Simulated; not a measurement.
# Al3GaSb4: one candidate of a structure search, part 2 of 2

Aim: relax a trial structure of Al3GaSb4 and see where it ends.

DFT PBE, scalar-relativistic, plane waves, PAW. The steps go on from the part before.

**4. Final relaxation**

The end of the coarse run is made exact in the group found at a tolerance of 0.06 Å and reduced to its primitive cell.

input.yaml

```yaml
crystal:
  lattice:
    - [4.3821957312, 0.0, 0.0]
    - [-2.1910978656, 3.7950928276, 0.0]
    - [0.0, 0.0, 14.4130107126]
  atoms:
    - { symbol: Al, position: [0.6666666667, 0.3333333333, 0.2497748403] }
    - { symbol: Al, position: [0.6666666667, 0.3333333333, 0.7501591919] }
    - { symbol: Al, position: [0.3333333333, 0.6666666667, 0.5000967676] }
    - { symbol: Ga, position: [0.3333333333, 0.6666666667, 0.0004844697] }
    - { symbol: Sb, position: [0.6666666667, 0.3333333333, 0.4371315242] }
    - { symbol: Sb, position: [0.6666666667, 0.3333333333, 0.9374808144] }
    - { symbol: Sb, position: [0.3333333333, 0.6666666667, 0.1873167503] }
    - { symbol: Sb, position: [0.3333333333, 0.6666666667, 0.6873556016] }
basis:
  ecutwfc: 420
kpoints:
  mp_grid: { grid: [12, 12, 4] }
hamiltonian:
  xc: pbe
scf:
  occupations: { method: gaussian, width: 0.02 }
output:
  forces: true
  stress: true
  eigenvalues: true
relax:
  adjacent_minimum: "off"
  f_tol: 0.01
  max_steps: 80
  cell: { stress_tol: 0.05 }
```

Command:

```sh
$ dft run input.yaml --threads 1 --pin off --max-ram 2560MiB --backend cpu --events-out ev --progress --plain --runs-dir out
```

Log, shortened:

```text
Warning: RAYON_NUM_THREADS=1 ignored (pool sized by the plan → 1); use --threads N
[...]
Pseudopotentials: kind: paw
Pseudopotential: Al, paw, valence charge 3, recommended cutoff 420 eV (normal), Al.paw
Pseudopotential: Ga, paw, valence charge 13, recommended cutoff 420 eV (normal), Ga.paw
Pseudopotential: Sb, paw, valence charge 15, recommended cutoff 420 eV (normal), Sb.paw
Functional definition: PBE
[...]
Crystal: 8 atoms, lattice volume = 239.700 Å³
Basis set: ecut = 420 eV, 4699 PW (Γ), exchange–correlation on 60×60×200 points (8 copies of the dense FFT grid, shifted against one another)
Bands: 50, of which v1, the nominal top of the filled ones, is band 41 counted from 1 (40 counted from 0)
Symmetry: 6 space group operations
Space group: P3m1 (ITA 156), of the structure as read, at distance tolerance 6.2e-5 Å
k-points: 69 of 576 (time reversal used)
[...]
  cell:  # Å, volume = 240.8217 Å³
    - [4.386971516467995, 0.0, 1.1614918572931107e-18]
    - [-2.1934857582339977, 3.7992287789400265, -5.807459286465604e-19]
    - [3.820138489597725e-18, -9.533029851721944e-33, 14.448916311571857]
  atoms:
    - { symbol: Al, position: [0.6666666666666666, 0.3333333333333333, 0.24982679912165434] }
    - { symbol: Al, position: [0.6666666666666666, 0.3333333333333333, 0.7501787345040845] }
    - { symbol: Al, position: [0.33333333333333326, 0.6666666666666666, 0.5001299306853659] }
    - { symbol: Ga, position: [0.33333333333333326, 0.6666666666666666, 0.0005229586983637915] }
    - { symbol: Sb, position: [0.6666666666666666, 0.3333333333333333, 0.4371018969527942] }
    - { symbol: Sb, position: [0.6666666666666666, 0.3333333333333333, 0.9374766662887125] }
    - { symbol: Sb, position: [0.33333333333333326, 0.6666666666666666, 0.18727948333281585] }
    - { symbol: Sb, position: [0.33333333333333326, 0.6666666666666666, 0.6872834904162084] }
```

It took 8.9 min on 1 thread of Intel Xeon at 2.50GHz (Skylake/Cascade Lake), shared host; peak memory 0.87 GiB.

The steps of the relaxation:

```csv
step,energy from step 1 (eV/cell),largest force component (eV/Å),pressure (GPa),volume (Å³)
1,0.0000,0.0072,0.22,239.70
2,0.0000,0.0125,-0.16,241.58
3,-0.0006,0.0017,0.00,240.82
4,-0.0009,0.0017,0.00,240.82
```

Step 1 is the start. Step 4 repeats the geometry before it on a plane-wave basis chosen anew for that cell, so its energy need not be comparable with the rows above.

|  | before | after | change |
| --- | --- | --- | --- |
| a (Å) | 4.382 | 4.387 | +0.1 % |
| b (Å) | 4.382 | 4.387 | +0.1 % |
| c (Å) | 14.413 | 14.449 | +0.2 % |
| volume (Å³/atom) | 29.96 | 30.10 | +0.5 % |
| shortest distance (Å) | 2.685 | 2.689 | +0.1 % |
| space group (0.01 Å) | P3m1 | P3m1 | same |

The run keeps the 6 symmetry operations of the start, so it could not have lowered the symmetry.

**5. Summary of results**

This closing draws on all 2 parts. Changes of volume or cell count from the first structure of part 1.

```
                              quantity                                                                        value
symmetry at the end (tolerance 0.02 Å)                                                   space group P3m1 (No. 156)
                     conventional cell  a = 4.387 Å, b = 4.387 Å, c = 14.449 Å, α = 90.00°, β = 90.00°, γ = 120.00°
                                volume                                                                30.10 Å³/atom
              energy over the elements                                                                -0.16 eV/atom
                       gap on the mesh                                                                      0.39 eV
```

In words: The space group P3m1 (No. 156) is kept, and the volume per atom grows by 29.6 % from the first guess. A negative formation energy is needed for stability but isn't enough; other structures and compounds were not set against it here. No finished test with a distortion of lower symmetry is shown, so the end may be a saddle point. Spin-orbit coupling is left out, which matters for the bands of Sb.
